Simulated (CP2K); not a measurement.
# CH6NOSi (SMILES CO[SiH2][NH]) at PM3

What is the vertical ionisation energy of CH6NOSi at PM3? The job is set up through an ASE script.

Program for the calculation: CP2K 2026.2.

1 further run of the same task is left out (it didn't finish).

## (1) The structure to begin with

CH6NOSi has 10 atoms, charge 0, and is taken as a doublet. As SMILES, `CO[SiH2][NH]`. The coordinates come from a PBE0-D4/def2-TZVP relaxation. This is one conformer, not always the lowest.

Bond lengths: C1–O2 1.408 Å, O2–Si3 1.640 Å, Si3–N4 1.736 Å, C1–H5 1.096 Å, C1–H6 1.091 Å, C1–H7 1.097 Å, Si3–H8 1.481 Å, Si3–H9 1.491 Å, N4–H10 1.020 Å. Some angles: C1–O2–Si3 124.0°, O2–Si3–N4 118.8°, O2–C1–H5 111.3°, O2–C1–H6 108.4°, O2–C1–H7 111.7°, O2–Si3–H8 105.8°, O2–Si3–H9 109.5°, N4–Si3–H8 106.1°, N4–Si3–H9 104.3°, Si3–N4–H10 118.3°.

## (2) Energy and gradient at PM3

molecule.xyz reads:

```xyz
10

C     -0.526500     1.373700     0.440100
O     -0.840800     0.222100    -0.307200
Si    -0.026700    -1.196400    -0.189500
N      1.557800    -1.312600    -0.888600
H      0.343900     1.892900     0.023600
H     -1.380600     2.052000     0.404800
H     -0.318000     1.132100     1.489300
H     -0.860600    -2.199100    -0.891300
H      0.179600    -1.534800     1.247500
H      1.955200    -0.481000    -1.325900
```

run.py reads:

```python
import numpy as np
from ase.io import read
from ase.calculators.cp2k import CP2K

atoms = read("molecule.xyz")
atoms.set_cell([13.3, 14.3, 12.8])
atoms.center()
template = """
&FORCE_EVAL
  METHOD Quickstep
  &DFT
    CHARGE 0
    MULTIPLICITY 2
    SPIN_POLARIZED T
    &QS
      METHOD PM3
      EPS_DEFAULT 1.0E-10
      &SE
        &COULOMB
          CUTOFF [angstrom] 50
          RC_RANGE [angstrom] 0
        &END COULOMB
        &EXCHANGE
          CUTOFF [angstrom] 50
          RC_RANGE [angstrom] 0
        &END EXCHANGE
      &END SE
    &END QS
    &POISSON
      PERIODIC NONE
      POISSON_SOLVER ANALYTIC
    &END POISSON
    &SCF
      SCF_GUESS ATOMIC
      EPS_SCF 1.0E-06
      MAX_SCF 80
      ADDED_MOS 4
      &DIAGONALIZATION
        ALGORITHM STANDARD
      &END DIAGONALIZATION
      &MIXING
        METHOD DIRECT_P_MIXING
        ALPHA 0.4
      &END MIXING
    &END SCF
    &PRINT
      &MOMENTS
        PERIODIC F
        REFERENCE COM
        MAX_MOMENT 1
      &END MOMENTS
      &MO ON
        ENERGIES T
        OCCUPATION_NUMBERS T
        NDIGITS 6
        &EACH
          QS_SCF 0
        &END EACH
        ADD_LAST NUMERIC
      &END MO
      &HIRSHFELD OFF
      &END HIRSHFELD
    &END PRINT
  &END DFT
  &SUBSYS
  &END SUBSYS
&END FORCE_EVAL
"""
cp2k = CP2K(command="cp2k.psmp -s", label="qs", inp=template, basis_set=None, basis_set_file=None, potential_file=None, pseudo_potential=None, xc=None, cutoff=None, max_scf=None, charge=None, uks=False,
            force_eval_method=None, print_level="LOW", poisson_solver=None, stress_tensor=False)
atoms.calc = cp2k
print("E / eV:", round(atoms.get_potential_energy(), 6))
forces = atoms.get_forces()
print(np.array2string(forces, precision=5, suppress_small=True))
print("largest force / (eV/A): %.4f" % np.linalg.norm(forces, axis=1).max())
```

Run with:

```console
OMP_NUM_THREADS=1 python run.py
```

What it wrote:

```text
E / eV: -739.568687
[[ 0.19711 -0.94204 -0.23653]
 [-1.08467  2.89011 -0.10817]
 [ 0.56646 -1.41981  0.77739]
 [ 1.10613  1.42842 -0.99671]
 [ 0.06656 -0.0452  -0.09351]
 [-0.22925 -0.09409 -0.16419]
 [ 0.01849 -0.06573  0.06484]
 [-0.29089 -0.30525 -0.07229]
 [-0.02948 -0.29105  0.32998]
 [-0.32048 -1.15536  0.49918]]
largest force / (eV/A): 3.0888
```

qs.out:

```text
CP2K| version string:                                       CP2K version 2026.2
 CP2K| Input file name                                                    qs.inp

 GLOBAL| Basis set file name                                           BASIS_SET
 GLOBAL| Potential file name                                           POTENTIAL
 GLOBAL| Coordinate file name                                      __STD_INPUT__
 GLOBAL| Method name                                                        CP2K
 GLOBAL| Project name                                                         qs
 GLOBAL| Run type                                                   ENERGY_FORCE
 GLOBAL| FFT library                                                       FFTW3
 GLOBAL| Diagonalization library                                       ScaLAPACK
 GLOBAL| Global print level                                                  LOW
 GLOBAL| Total number of message passing processes                             1
 GLOBAL| Number of threads for this process                                    1
 GLOBAL| CPU model name                                                  UNKNOWN

 GENERATE|  Preliminary Number of Bonds generated:                             0
 GENERATE|  Achieved consistency in connectivity generation.

 *** WARNING in qs_kind_types.F:2264 :: Information provided in the input ***
[... 5 lines left out ...]
 *** WARNING in qs_kind_types.F:2264 :: Information provided in the input ***
[... 5 lines left out ...]
 *** WARNING in qs_kind_types.F:2264 :: Information provided in the input ***
[... 89 lines left out ...]
  *** SCF run converged in    23 steps ***
[... 9 lines left out ...]
  Heat of formation [kcal/mol]:                               -46.23451415475928
[... 26 lines left out ...]
 SE_DIPOLE| Moment [a.u.]           0.02487549      -0.46904869      -0.27457703
[... 1 line left out ...]
 SE_DIPOLE| Derivative [a.u.]       0.00000000       0.00000000       0.00000000
[... 27 lines left out ...]
 -------------------------------------------------------------------------------
```

It took 0.75 s on 1 thread of Arm Neoverse V2, shared host.

## (3) The singlet cation at the same level

molecule.xyz is that of step 2.

cp2k_ase.py reads:

```python
import numpy as np
from ase.io import read
from ase.calculators.cp2k import CP2K

atoms = read("molecule.xyz")
atoms.set_cell([13.3, 14.3, 12.8])
atoms.center()
inp = """
&FORCE_EVAL
   METHOD QS
   &DFT
      CHARGE 1
      # Quickstep
      &QS
         METHOD PM3
         EPS_DEFAULT 1.0E-10
         &SE
            &COULOMB
               CUTOFF [angstrom] 50
               RC_RANGE [angstrom] 0
            &END COULOMB
            &EXCHANGE
               CUTOFF [angstrom] 50
               RC_RANGE [angstrom] 0
            &END EXCHANGE
         &END SE
      &END QS
      &POISSON
         PERIODIC NONE
         POISSON_SOLVER ANALYTIC
      &END POISSON
      &SCF
         SCF_GUESS ATOMIC
         EPS_SCF 1.0E-06
         MAX_SCF 80
         ADDED_MOS 8
         &DIAGONALIZATION
            ALGORITHM STANDARD
         &END DIAGONALIZATION
         &MIXING
            METHOD DIRECT_P_MIXING
            ALPHA 0.4
         &END MIXING
      &END SCF
      &PRINT
         &MOMENTS
            PERIODIC F
            REFERENCE COM
            MAX_MOMENT 1
         &END MOMENTS
         &MO ON
            ENERGIES T
            OCCUPATION_NUMBERS T
            NDIGITS 6
            &EACH
               QS_SCF 0
            &END EACH
            ADD_LAST NUMERIC
         &END MO
         &HIRSHFELD OFF
         &END HIRSHFELD
      &END PRINT
   &END DFT
   &SUBSYS
   &END SUBSYS
&END FORCE_EVAL
"""
calc = CP2K(command="cp2k.psmp -s", label="qs", inp=inp, basis_set=None, basis_set_file=None, potential_file=None, pseudo_potential=None, xc=None, cutoff=None, max_scf=None, charge=None, uks=False,
            force_eval_method=None, print_level="LOW", poisson_solver=None, stress_tensor=False)
atoms.calc = calc
e = atoms.get_potential_energy()
f = atoms.get_forces()
print(f"energy = {e:.6f} eV")
print("forces (eV/angstrom):")
for s, v in zip(atoms.get_chemical_symbols(), f):
    print(f"{s:2s} {v[0]:10.5f} {v[1]:10.5f} {v[2]:10.5f}")
```

Run with:

```console
OMP_NUM_THREADS=1 python cp2k_ase.py
```

What it wrote:

```text
energy = -730.274751 eV
forces (eV/angstrom):
C     0.19350   -0.42734    0.00507
O    -0.12105    1.70280   -0.23063
Si   -0.16893   -0.57797    0.68943
N    -0.12239    1.99106   -0.66795
H     0.05592   -0.07675   -0.14405
H    -0.27135   -0.10972   -0.18746
H    -0.00526   -0.11612    0.05828
H     0.06753   -0.47021   -0.04350
H     0.24422   -0.46665    0.08844
H     0.12782   -1.44910    0.43237
```

qs.out:

```text
CP2K| version string:                                       CP2K version 2026.2
 CP2K| Input file name                                                    qs.inp

 GLOBAL| Basis set file name                                           BASIS_SET
 GLOBAL| Potential file name                                           POTENTIAL
 GLOBAL| Coordinate file name                                      __STD_INPUT__
 GLOBAL| Method name                                                        CP2K
 GLOBAL| Project name                                                         qs
 GLOBAL| Run type                                                   ENERGY_FORCE
 GLOBAL| FFT library                                                       FFTW3
 GLOBAL| Diagonalization library                                       ScaLAPACK
 GLOBAL| Global print level                                                  LOW
 GLOBAL| Total number of message passing processes                             1
 GLOBAL| Number of threads for this process                                    1
 GLOBAL| CPU model name                                                  UNKNOWN

 GENERATE|  Preliminary Number of Bonds generated:                             0
 GENERATE|  Achieved consistency in connectivity generation.

 *** WARNING in qs_kind_types.F:2264 :: Information provided in the input ***
[... 5 lines left out ...]
 *** WARNING in qs_kind_types.F:2264 :: Information provided in the input ***
[... 5 lines left out ...]
 *** WARNING in qs_kind_types.F:2264 :: Information provided in the input ***
[... 79 lines left out ...]
  *** SCF run converged in    21 steps ***
[... 9 lines left out ...]
  Heat of formation [kcal/mol]:                               168.08875576889892
[... 14 lines left out ...]
 SE_DIPOLE| Moment [a.u.]          -1.44688813       0.92030232       0.25853046
[... 1 line left out ...]
 SE_DIPOLE| Derivative [a.u.]       0.00000000       0.00000000       0.00000000
[... 27 lines left out ...]
 -------------------------------------------------------------------------------
```

Run time: 0.7 s. Hardware: 1 thread of Arm Neoverse V2, shared host.

## (4) Results

At PM3:

```
                                           quantity           value
                      doublet CH6NOSi: total energy    -27.17865 Eh
                     doublet CH6NOSi: dipole moment          1.38 D
doublet CH6NOSi: HOMO energy (highest over α and β)        -9.51 eV
 doublet CH6NOSi: LUMO energy (lowest over α and β)         0.44 eV
                 doublet CH6NOSi: heat of formation  -46.2 kcal/mol
                       singlet cation: total energy    -26.83710 Eh
                        singlet cation: HOMO energy       -15.27 eV
                        singlet cation: LUMO energy        -8.35 eV
                      singlet cation: HOMO–LUMO gap         6.92 eV
                  singlet cation: heat of formation  168.1 kcal/mol
 vertical ionisation energy (to the singlet cation)        9.294 eV
```

In words: The vertical ionisation energy comes to 9.29 eV (214 kcal/mol). Only the singlet of the ionised species was computed; a triplet could lie lower.
